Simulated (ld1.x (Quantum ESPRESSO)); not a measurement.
**A PAW potential for Sb, from input to tests**

Task: generate the file, and judge it by its errors in other configurations, its logarithmic derivatives, its ghosts and its cutoff.

The numbers are computed with ld1.x (Quantum ESPRESSO) 7.5 (LDA (PZ), scalar-relativistic, spin-unpolarised reference atom).

6 further runs of the same task are left out: 6 that didn't finish.

## 1. The atom and the settings

The settings as typed:

- element: antimony (Sb, Z = 51)
- type: PAW
- frozen core: [Kr]
- valence charge: 15
- reference configuration: 4d10 5s2 5p3
- partial waves: 5s (bound): rcut 1.30, rcutus 1.80 bohr; 5s channel at -0.55 Ry: rcut 1.30, rcutus 1.80 bohr; 5p (bound): rcut 1.60, rcutus 1.90 bohr; 5p channel at 1.4 Ry: rcut 1.60, rcutus 1.90 bohr; 4d (bound): rcut 1.05, rcutus 1.30 bohr; 4d channel at 2.5 Ry: rcut 1.05, rcutus 1.30 bohr
- local potential: all-electron potential smoothed inside 0.76 bohr (lloc = -1)
- core correction: a·sin(br)/r model core inside 0.70 bohr
- augmentation charge: BESSEL, radius 0.90 bohr

The outer shells as boxes (Hund's rule for the drawing; the calculation is spin-unpolarised):

```
[Kr] core
4d [↑↓][↑↓][↑↓][↑↓][↑↓]
5s [↑↓]
5p [↑ ][↑ ][↑ ]
```

## 2. Generating the potential

Contents of Sb.in:

```
 &input
   title='Sb', zed=51., rel=1, dft='PZ', iswitch=3,
   config='[Kr] 4d10 5s2 5p3',
   nld=3, rlderiv=2.05, eminld=-4.0, emaxld=5.0, deld=0.02
 /
 &inputp
   pseudotype=3, lpaw=.true., tm=.true., lloc=-1, rcloc=0.76,
   nlcc=.true., rcore=0.70,
   which_augfun='BESSEL', rmatch_augfun=0.90,
   file_pseudopw='Sb.UPF', file_wfcaegen='ae.wfc', file_wfcncgen='nc.wfc', file_beta='beta', file_chi='chi', file_wfcusgen='us.wfc'
 /
6
5S  1  0   2.00   0.00  1.30  1.80  0.0
5S  1  0   0.00  -0.55  1.30  1.80  0.0
5P  2  1   3.00   0.00  1.60  1.90  0.0
5P  2  1   0.00   1.40  1.60  1.90  0.0
4D  3  2  10.00   0.00  1.05  1.30  0.0
4D  3  2   0.00   2.50  1.05  1.30  0.0
 &test
   configts(1)='4d10 5s2 5p3'
 /
```

Started as:

```
$ ld1.x < Sb.in > Sb.out
```

The output, Sb.out (without the banner and most projector matrices):

```text
     Program LD1 v.7.5
     --------------------------- All-electron run ----------------------------

     Sb
     scalar relativistic calculation

     atomic number is 51.00
     dft =PZ   lsd =0 sic =0 latt =0  beta=0.20 tr2=1.0E-14
     Exchange-correlation= PZ
                           (   1   1   0   0   0   0   0)
     mesh =1243 r(mesh) =  98.80758 a.u. xmin = -7.00 dx = 0.01250
     1 Ry =  13.60569312 eV, c = 137.03599908

     n l     nl                  e(Ry)          e(Ha)          e(eV)
     1 0     1S 1( 2.00)     -2224.8649     -1112.4325    -30270.8293
     2 0     2S 1( 2.00)      -338.6284      -169.3142     -4607.2746
     2 1     2P 1( 6.00)      -304.1831      -152.0916     -4138.6221
     3 0     3S 1( 2.00)       -66.3504       -33.1752      -902.7430
     3 1     3P 1( 6.00)       -55.1211       -27.5606      -749.9614
     4 0     4S 1( 2.00)       -10.9139        -5.4569      -148.4905
     4 1     4P 1( 6.00)        -7.4675        -3.7337      -101.6004
     3 2     3D 1(10.00)       -37.9345       -18.9673      -516.1256
     4 2     4D 1(10.00)        -2.4660        -1.2330       -33.5520
     5 0     5S 1( 2.00)        -0.9620        -0.4810       -13.0887
     5 1     5P 1( 3.00)        -0.3674        -0.1837        -4.9986

     final scf error:  8.4E-15 reached in  36 iterations

     Etot =  -12951.934048 Ry,   -6475.967024 Ha, -176220.040001 eV

     Ekin =   13543.041591 Ry,    6771.520796 Ha,  184262.467844 eV
     Encl =  -31335.967830 Ry,  -15667.983915 Ha, -426347.562012 eV
     Eh   =    5170.137657 Ry,    2585.068829 Ha,   70343.306368 eV
     Exc  =    -329.145466 Ry,    -164.572733 Ha,   -4478.252201 eV

     normalization and overlap integrals

     s(1S/1S) =  1.000000  <r> =   0.0284  <r2> =    0.0011  r(max) =   0.0184
     s(2S/2S) =  1.000000  <r> =   0.1227  <r2> =    0.0178  r(max) =   0.1034
     s(2P/2P) =  1.000000  <r> =   0.1072  <r2> =    0.0140  r(max) =   0.0826
     s(3S/3S) =  1.000000  <r> =   0.3311  <r2> =    0.1253  r(max) =   0.2991
     s(3P/3P) =  1.000000  <r> =   0.3292  <r2> =    0.1257  r(max) =   0.2954
     s(4S/4S) =  1.000000  <r> =   0.7907  <r2> =    0.7075  r(max) =   0.7266
     s(4P/4P) =  1.000000  <r> =   0.8524  <r2> =    0.8302  r(max) =   0.7639
     s(3D/3D) =  1.000000  <r> =   0.3056  <r2> =    0.1108  r(max) =   0.2449
     s(4D/4D) =  1.000000  <r> =   1.0318  <r2> =    1.2597  r(max) =   0.8442
     s(5S/5S) =  1.000000  <r> =   2.2156  <r2> =    5.5952  r(max) =   1.8789
     s(5P/5P) =  1.000000  <r> =   2.9038  <r2> =    9.8247  r(max) =   2.3237

     ------------------------ End of All-electron run ------------------------

     --------------------- Generating PAW atomic setup --------------------

      Generating local potential from pseudized AE potential:
      Matching radius rcloc =   0.7600

      Local pseudo, rcloc= 0.754 Estimated cut-off energy=    43.21 Ry

      Computing core charge for nlcc:

       r > 0.71 : true rho core
       r < 0.71 : rho core = a sin(br)/r    a=  24.12  b=   3.03

      Integrated core pseudo-charge :  10.79
      Wfc-us  5S rcutus= 1.810  Estimated cut-off energy=    13.31 Ry
      Wfc-us  5S rcutus= 1.810  Estimated cut-off energy=    13.83 Ry
      Wfc-us  5P rcutus= 1.903  Estimated cut-off energy=    19.71 Ry
      Wfc-us  5P rcutus= 1.903  Estimated cut-off energy=    22.06 Ry
      Wfc-us  4D rcutus= 1.308  Estimated cut-off energy=    68.59 Ry
      Wfc-us  4D rcutus= 1.308  Estimated cut-off energy=   113.93 Ry

     Required augmentation: BESSEL   radius:    0.900000
     Suggested rho cutoff for augmentation: 119.90 Ry

     Estimated PAW energy = -464.504003 Ryd

     The PAW screened D coefficients
     1.65020     1.50931     0.00000     0.00000     0.00000     0.00000
     1.50931     1.38051     0.00000     0.00000     0.00000     0.00000
     0.00000     0.00000     0.45131     0.67164     0.00000     0.00000
     0.00000     0.00000     0.67164     0.99834     0.00000     0.00000
     0.00000     0.00000     0.00000     0.00000     0.80940     1.89117
     0.00000     0.00000     0.00000     0.00000     1.89117     1.85769

     The PAW descreened D coefficients (US)
    -0.57857    -0.59013     0.00000     0.00000     0.00000     0.00000
    -0.59013    -0.59241     0.00000     0.00000     0.00000     0.00000
     0.00000     0.00000     0.47294     0.24657     0.00000     0.00000
     0.00000     0.00000     0.24657    -0.15121     0.00000     0.00000
     0.00000     0.00000     0.00000     0.00000     7.72060     2.26153
     0.00000     0.00000     0.00000     0.00000     2.26153    -2.45691

     ------------------- End of pseudopotential generation -------------------

     [... the all-electron block is printed once more ...]


     Computing logarithmic derivative in   2.03795
     Computing logarithmic derivative in   2.03795
     Computing the partial wave expansion
     R is outside the sphere for l=    0 j= 0.00
     R is outside the sphere for l=    0 j= 0.00
     R is outside the sphere for l=    1 j= 0.00
     R is outside the sphere for l=    1 j= 0.00
     R is outside the sphere for l=    2 j= 0.00
     R is outside the sphere for l=    2 j= 0.00

     ---------------------- Testing the pseudopotential ----------------------

     Sb
     scalar relativistic calculation

     atomic number is 51.00   valence charge is 15.00
     dft = SLA  PZ   NOGX NOGC   lsd =0 sic =0 latt =0  beta=0.20 tr2=1.0E-14
     mesh =1243 r(mesh) =  98.80758 xmin = -7.00 dx = 0.01250

     n l     nl             e AE (Ry)        e PS (Ry)    De AE-PS (Ry)
     3 2     4D   1(10.00)       -2.46603       -2.46605        0.00003
     1 0     5S   1( 2.00)       -0.96200       -0.96201        0.00001
     2 1     5P   1( 3.00)       -0.36739       -0.36739        0.00000

     eps = 5.1E-17  iter =  6

     Etot =  -12951.934048 Ry,   -6475.967024 Ha, -176220.040001 eV
     Etotps =  -464.504137 Ry,    -232.252068 Ha,   -6319.900737 eV

     Ekin =     295.902111 Ry,     147.951056 Ha,    4025.953318 eV
     Encl =    -571.807268 Ry,    -285.903634 Ha,   -7779.834215 eV
     Ehrt =     140.546438 Ry,      70.273219 Ha,    1912.231703 eV
     Ecxc =    -329.145417 Ry,    -164.572709 Ha,   -4478.251543 eV
     (Ecc =     -21.151423 Ry,     -10.575712 Ha,    -287.779774 eV)

     ---------------------- End of pseudopotential test ----------------------
```

Wall time 3 s (1 thread, shared host). This counts the later configuration tests of the new file too.

All-electron and pseudo partial waves u(r) = r·R(r), from the program's wave files:

| r (bohr) | 5p AE | 5p PS | 5s AE | 5s PS |
| --- | --- | --- | --- | --- |
| 0.095 | -0.0802 | 0.0013 | -0.1547 | 0.0184 |
| 0.190 | 0.1492 | 0.0053 | 0.1761 | 0.0383 |
| 0.285 | 0.1570 | 0.0122 | 0.2191 | 0.0612 |
| 0.380 | 0.0056 | 0.0224 | -0.0032 | 0.0883 |
| 0.475 | -0.1569 | 0.0363 | -0.2372 | 0.1204 |
| 0.570 | -0.2593 | 0.0542 | -0.3641 | 0.1583 |
| 0.665 | -0.2891 | 0.0767 | -0.3711 | 0.2020 |
| 0.760 | -0.2591 | 0.1039 | -0.2882 | 0.2512 |
| 0.855 | -0.1893 | 0.1359 | -0.1531 | 0.3053 |
| 0.950 | -0.0971 | 0.1726 | 0.0036 | 0.3631 |
| 1.045 | 0.0039 | 0.2135 | 0.1606 | 0.4231 |
| 1.140 | 0.1049 | 0.2579 | 0.3052 | 0.4836 |
| 1.235 | 0.2004 | 0.3049 | 0.4307 | 0.5428 |
| 1.330 | 0.2872 | 0.3534 | 0.5349 | 0.5986 |
| 1.425 | 0.3639 | 0.4019 | 0.6174 | 0.6492 |
| 1.520 | 0.4299 | 0.4490 | 0.6796 | 0.6926 |
| 1.615 | 0.4854 | 0.4933 | 0.7237 | 0.7274 |
| 1.710 | 0.5311 | 0.5333 | 0.7518 | 0.7523 |
| 1.805 | 0.5677 | 0.5680 | 0.7665 | 0.7665 |
| 1.900 | 0.5961 | 0.5961 | 0.7700 | 0.7700 |
| 1.995 | 0.6172 | 0.6172 | 0.7643 | 0.7643 |
| 2.090 | 0.6318 | 0.6318 | 0.7512 | 0.7512 |
| 2.185 | 0.6409 | 0.6409 | 0.7324 | 0.7324 |
| 2.280 | 0.6450 | 0.6450 | 0.7092 | 0.7092 |
| 2.375 | 0.6449 | 0.6449 | 0.6826 | 0.6826 |
| 2.470 | 0.6413 | 0.6413 | 0.6538 | 0.6538 |

## 3. Testing the new file in other configurations

Contents of Sb.test.in:

```
 &input
   title='Sb', zed=51., rel=1, dft='PZ', iswitch=2,
   config='[Kr] 4d10 5s2 5p3'
 /
 &test
   file_pseudo='Sb.UPF', nconf=10,
   configts(1)='4d10 5s2 5p3',
   configts(2)='4d10 5s2 5p2',
   configts(3)='4d10 5s2 5p1',
   configts(4)='4d10 5s2 5p0',
   configts(5)='4d9 5s2 5p4',
   configts(6)='4d10 5s1 5p3',
   configts(7)='4d10 5s2 5p2.5',
   configts(8)='4d9 5s2 5p3',
   configts(9)='4d10 5s2 5p3', lsdts(9)=1,
   configts(10)='4d10 5s2 5p2', lsdts(10)=1
 /
```

Started as:

```
$ ld1.x < Sb.test.in > Sb.test.out
```

Sb.test.out, the pseudopotential blocks:

```text
     ---------------------- Testing the pseudopotential ----------------------

     Sb
     scalar relativistic calculation

     atomic number is 51.00   valence charge is 15.00
     dft =SLA  PZ   NOGX NOGC   lsd =0 sic =0 latt =0  beta=0.20 tr2=1.0E-14
     mesh =1243 r(mesh) =  98.80758 xmin = -7.00 dx = 0.01250

     n l     nl             e AE (Ry)        e PS (Ry)    De AE-PS (Ry)
     3 2     4D   1(10.00)       -2.46603       -2.46605        0.00003
     1 0     5S   1( 2.00)       -0.96200       -0.96201        0.00001
     2 1     5P   1( 3.00)       -0.36739       -0.36739        0.00000

     eps = 5.1E-17  iter =  6

     Etot =  -12951.934048 Ry,   -6475.967024 Ha, -176220.040001 eV
     Etotps =  -464.504137 Ry,    -232.252068 Ha,   -6319.900737 eV

     Ekin =     295.902111 Ry,     147.951056 Ha,    4025.953318 eV
     Encl =    -571.807268 Ry,    -285.903634 Ha,   -7779.834215 eV
     Ehrt =     140.546438 Ry,      70.273219 Ha,    1912.231703 eV
     Ecxc =    -329.145417 Ry,    -164.572709 Ha,   -4478.251543 eV
     (Ecc =     -21.151423 Ry,     -10.575712 Ha,    -287.779774 eV)

     ---------------------- End of pseudopotential test ----------------------

     ---------------------- Testing the pseudopotential ----------------------

     Sb
     [...]
     n l     nl             e AE (Ry)        e PS (Ry)    De AE-PS (Ry)
     3 2     4D   1(10.00)       -3.09378       -3.09412        0.00034
     1 0     5S   1( 2.00)       -1.54031       -1.54026       -0.00005
     2 1     5P   1( 2.00)       -0.89919       -0.89917       -0.00002

     eps = 6.5E-16  iter = 11

     Etot =  -12951.307777 Ry,   -6475.653888 Ha, -176211.519150 eV
     Etotps =  -463.877714 Ry,    -231.938857 Ha,   -6311.377817 eV
     dEtot_ae =       0.626271 Ry
     dEtot_ps =       0.626423 Ry,   Delta E=      -0.000152 Ry

     [...]
     ---------------------- End of pseudopotential test ----------------------

     ---------------------- Testing the pseudopotential ----------------------

     Sb
     [...]
     n l     nl             e AE (Ry)        e PS (Ry)    De AE-PS (Ry)
     3 2     4D   1(10.00)       -3.82080       -3.82206        0.00126
     1 0     5S   1( 2.00)       -2.19172       -2.19151       -0.00021
     2 1     5P   1( 1.00)       -1.50031       -1.50024       -0.00007

     eps = 1.3E-15  iter = 13

     Etot =  -12950.113182 Ry,   -6475.056591 Ha, -176195.265860 eV
     Etotps =  -462.682859 Ry,    -231.341429 Ha,   -6295.120988 eV
     dEtot_ae =       1.820866 Ry
     dEtot_ps =       1.821278 Ry,   Delta E=      -0.000412 Ry

     [...]
     ---------------------- End of pseudopotential test ----------------------

     ---------------------- Testing the pseudopotential ----------------------

     Sb
     [...]
     n l     nl             e AE (Ry)        e PS (Ry)    De AE-PS (Ry)
     3 2     4D   1(10.00)       -4.62625       -4.62920        0.00296
     1 0     5S   1( 2.00)       -2.89570       -2.89511       -0.00058
     2 1     5P   1( 0.00)       -2.15062       -2.15038       -0.00024

     eps = 4.8E-15  iter = 15

     Etot =  -12948.291508 Ry,   -6474.145754 Ha, -176170.480726 eV
     Etotps =  -460.860866 Ry,    -230.430433 Ha,   -6270.331520 eV
     dEtot_ae =       3.642540 Ry
     dEtot_ps =       3.643270 Ry,   Delta E=      -0.000731 Ry

     [...]
     ---------------------- End of pseudopotential test ----------------------

     ---------------------- Testing the pseudopotential ----------------------

     Sb
     [...]
     n l     nl             e AE (Ry)        e PS (Ry)    De AE-PS (Ry)
     3 2     4D   1( 9.00)       -2.90557       -2.92190        0.01633  !
     1 0     5S   1( 2.00)       -1.09854       -1.09973        0.00118
     2 1     5P   1( 4.00)       -0.44501       -0.44532        0.00031

     eps = 4.4E-15  iter = 20

     Etot =  -12949.655271 Ry,   -6474.827636 Ha, -176189.035667 eV
     Etotps =  -462.216843 Ry,    -231.108422 Ha,   -6288.780525 eV
     dEtot_ae =       2.278777 Ry
     dEtot_ps =       2.287293 Ry,   Delta E=      -0.008517 Ry

     [...]
     ---------------------- End of pseudopotential test ----------------------

     ---------------------- Testing the pseudopotential ----------------------

     Sb
     [...]
     n l     nl             e AE (Ry)        e PS (Ry)    De AE-PS (Ry)
     3 2     4D   1(10.00)       -3.19654       -3.19765        0.00111
     1 0     5S   1( 1.00)       -1.60138       -1.60105       -0.00033
     2 1     5P   1( 3.00)       -0.94626       -0.94617       -0.00010

     eps = 3.8E-15  iter = 15

     Etot =  -12950.659650 Ry,   -6475.329825 Ha, -176202.700943 eV
     Etotps =  -463.229692 Ry,    -231.614846 Ha,   -6302.561030 eV
     dEtot_ae =       1.274397 Ry
     dEtot_ps =       1.274445 Ry,   Delta E=      -0.000048 Ry

     [...]
     ---------------------- End of pseudopotential test ----------------------

     ---------------------- Testing the pseudopotential ----------------------

     Sb
     [...]
     n l     nl             e AE (Ry)        e PS (Ry)    De AE-PS (Ry)
     3 2     4D   1(10.00)       -2.76559       -2.76571        0.00012
     1 0     5S   1( 2.00)       -1.24024       -1.24023       -0.00001
     2 1     5P   1( 2.50)       -0.62301       -0.62301       -0.00000

     eps = 8.9E-15  iter = 11

     Etot =  -12951.687450 Ry,   -6475.843725 Ha, -176216.684864 eV
     Etotps =  -464.257483 Ry,    -232.128741 Ha,   -6316.544841 eV
     dEtot_ae =       0.246598 Ry
     dEtot_ps =       0.246654 Ry,   Delta E=      -0.000056 Ry

     [...]
     ---------------------- End of pseudopotential test ----------------------

     ---------------------- Testing the pseudopotential ----------------------

     Sb
     [...]
     n l     nl             e AE (Ry)        e PS (Ry)    De AE-PS (Ry)
     3 2     4D   1( 9.00)       -3.55922       -3.57725        0.01802  !
     1 0     5S   1( 2.00)       -1.70329       -1.70516        0.00187
     2 1     5P   1( 3.00)       -1.00739       -1.00839        0.00100

     eps = 3.6E-15  iter = 19

     Etot =  -12948.935561 Ry,   -6474.467781 Ha, -176179.243519 eV
     Etotps =  -461.496314 Ry,    -230.748157 Ha,   -6278.977232 eV
     dEtot_ae =       2.998486 Ry
     dEtot_ps =       3.007822 Ry,   Delta E=      -0.009336 Ry

     [...]
     ---------------------- End of pseudopotential test ----------------------

     ---------------------- Testing the pseudopotential ----------------------

     Sb
     [...]
     n l     nl             e AE (Ry)        e PS (Ry)    De AE-PS (Ry)
     3 2     4D   1( 5.00)       -2.45980       -2.45989        0.00009
     1 0     5S   1( 1.00)       -0.99735       -0.99735        0.00001
     2 1     5P   1( 3.00)       -0.40429       -0.40430        0.00001
     3 2     4D   2( 5.00)       -2.43884       -2.43888        0.00005
     1 0     5S   2( 1.00)       -0.88786       -0.88791        0.00005
     2 1     5P   2( 0.00)       -0.29253       -0.29254        0.00001

     eps = 2.1E-16  iter = 14

     Etot =  -12952.014311 Ry,   -6476.007156 Ha, -176221.132047 eV
     Etotps =  -464.584423 Ry,    -232.292212 Ha,   -6320.993089 eV
     dEtot_ae =      -0.080264 Ry
     dEtot_ps =      -0.080286 Ry,   Delta E=       0.000023 Ry

     [...]
     ---------------------- End of pseudopotential test ----------------------

     ---------------------- Testing the pseudopotential ----------------------

     Sb
     [...]
     n l     nl             e AE (Ry)        e PS (Ry)    De AE-PS (Ry)
     3 2     4D   1( 5.00)       -3.09565       -3.09604        0.00039
     1 0     5S   1( 1.00)       -1.57409       -1.57403       -0.00006
     2 1     5P   1( 2.00)       -0.93426       -0.93424       -0.00001
     3 2     4D   2( 5.00)       -3.07879       -3.07914        0.00035
     1 0     5S   2( 1.00)       -1.48844       -1.48843       -0.00001
     2 1     5P   2( 0.00)       -0.84484       -0.84484       -0.00000

     eps = 9.1E-15  iter =  9

     Etot =  -12951.351223 Ry,   -6475.675612 Ha, -176212.110275 eV
     Etotps =  -463.921165 Ry,    -231.960582 Ha,   -6311.969001 eV
     dEtot_ae =       0.582824 Ry
     dEtot_ps =       0.582972 Ry,   Delta E=      -0.000148 Ry

     [...]
     ---------------------- End of pseudopotential test ----------------------
```

Energies count from the reference configuration 4d10 5s2 5p3; the error is all-electron less pseudo. Spin-polarised rows fill open shells by Hund's rule and count from the unpolarised reference.

```csv
valence configuration,charge,ΔE all-electron (eV),error AE − PS (meV)
4d10 5s2 5p2,+1,8.521,-2.1
4d10 5s2 5p1,+2,24.774,-5.6
4d10 5s2 5p0,+3,49.559,-9.9
4d9 5s2 5p4,0,31.004,-116
4d10 5s1 5p3,+1,17.339,-0.7
4d10 5s2 5p2.5,+0.5,3.355,-0.8
4d9 5s2 5p3,+1,40.796,-127
4d10 5s2 5p3 (spin-polarised),0,-1.092,+0.3
4d10 5s2 5p2 (spin-polarised),+1,7.930,-2.0
```

## 4. Does it scatter like the atom?

Taken from the files of the generation run. The phase is arctan(r·u′/u) with u = r·R, unwrapped, with energies in Ry. A pole is an energy at which the radial function vanishes at the test radius. The pseudo phase is shifted by a multiple of π to meet the all-electron one at the reference energy. Levels narrower than the energy grid can be missing from the poles. Where the grid stepped over a known ghost or core level, its pole and its step of π were put in at the level's energy. Left out: d, where the overlap operator is not positive , so their phases aren't trusted. The last column is the largest difference on the grid between −1 and +1 Ry.

| channel | radius (bohr) | reference (Ry) | poles AE | poles PS | window around the reference with phases within 0.05 rad (Ry) | largest difference near zero (rad) |
| --- | --- | --- | --- | --- | --- | --- |
| s | 2.04 | -0.96 | 2.79 | -2.58, 2.79 | above -2.6 | 0.000 |
| p | 2.04 | -0.37 | 4.67 | 4.38 | the whole range | 0.000 |

Phases (rad) along the scan:

| E (Ry) | p AE | p PS | s AE | s PS |
| --- | --- | --- | --- | --- |
| -4.00 | 1.292 | 1.288 | 1.223 | 4.363 |
| -3.52 | 1.266 | 1.263 | 1.177 | 4.316 |
| -3.04 | 1.235 | 1.232 | 1.111 | 4.232 |
| -2.56 | 1.193 | 1.192 | 1.010 | 1.010 |
| -2.08 | 1.137 | 1.136 | 0.837 | 0.837 |
| -1.60 | 1.054 | 1.054 | 0.507 | 0.506 |
| -1.12 | 0.925 | 0.925 | -0.095 | -0.095 |
| -0.64 | 0.701 | 0.701 | -0.722 | -0.722 |
| -0.16 | 0.288 | 0.288 | -1.079 | -1.079 |
| 0.32 | -0.324 | -0.324 | -1.265 | -1.265 |
| 0.80 | -0.825 | -0.825 | -1.373 | -1.373 |
| 1.28 | -1.105 | -1.105 | -1.445 | -1.445 |
| 1.76 | -1.263 | -1.263 | -1.496 | -1.496 |
| 2.24 | -1.360 | -1.361 | -1.535 | -1.535 |
| 2.72 | -1.426 | -1.427 | -1.567 | -1.567 |
| 3.20 | -1.475 | -1.477 | -1.594 | -1.594 |
| 3.68 | -1.512 | -1.518 | -1.619 | -1.619 |
| 4.16 | -1.543 | -1.554 | -1.642 | -1.642 |
| 4.64 | -1.569 | -1.591 | -1.665 | -1.666 |

## 5. Cutoff and ghost test in a Bessel basis

A separate test, outside the generator: the pseudo-atom's Hamiltonian at the reference potential is diagonalised in spherical Bessel functions j_l(qr) that vanish at 20 bohr, with q² up to the cutoff.

No cutoffs are read. The overlap operator is not positive in d (lowest eigenvalue -0.076), so the test is not defined there. Ghost test: ghost states, bound below the all-electron valence or empty levels of the same l: s at -1038.1 eV, p at -235.4 eV, s at -35.1 eV (d not tested).

## 6. Results

| quantity | value |
| --- | --- |
| cutoffs | not determined |
| bound ghosts | s at -1038.06 eV, p at -235.37 eV, s at -35.10 eV |
| largest test error (AE − PS), unpolarised tests | -127 meV, for 4d9 5s2 5p3 |
| largest phase difference near zero energy, channels read | 0.000 rad |
| lowest eigenvalue of the overlap (Bessel basis) | -0.076 (d) |

A bound ghost (s, p) makes it unfit for use: electrons can fall into a state that the atom doesn't have. The overlap operator is not positive definite in d, so a plane-wave run would break down once the basis is large enough. The worst unpolarised test, 4d9 5s2 5p3, is off by 127 meV on 40.8 eV; by total energies transferability rates as poor. No cutoffs are read. Near zero energy the phases of the channels with partial waves that could be evaluated agree within 0.001 rad. The pseudo curves have a pole with no partner nearby in the atom's: s at -2.58 Ry. All of this concerns the isolated atom, not yet a solid.
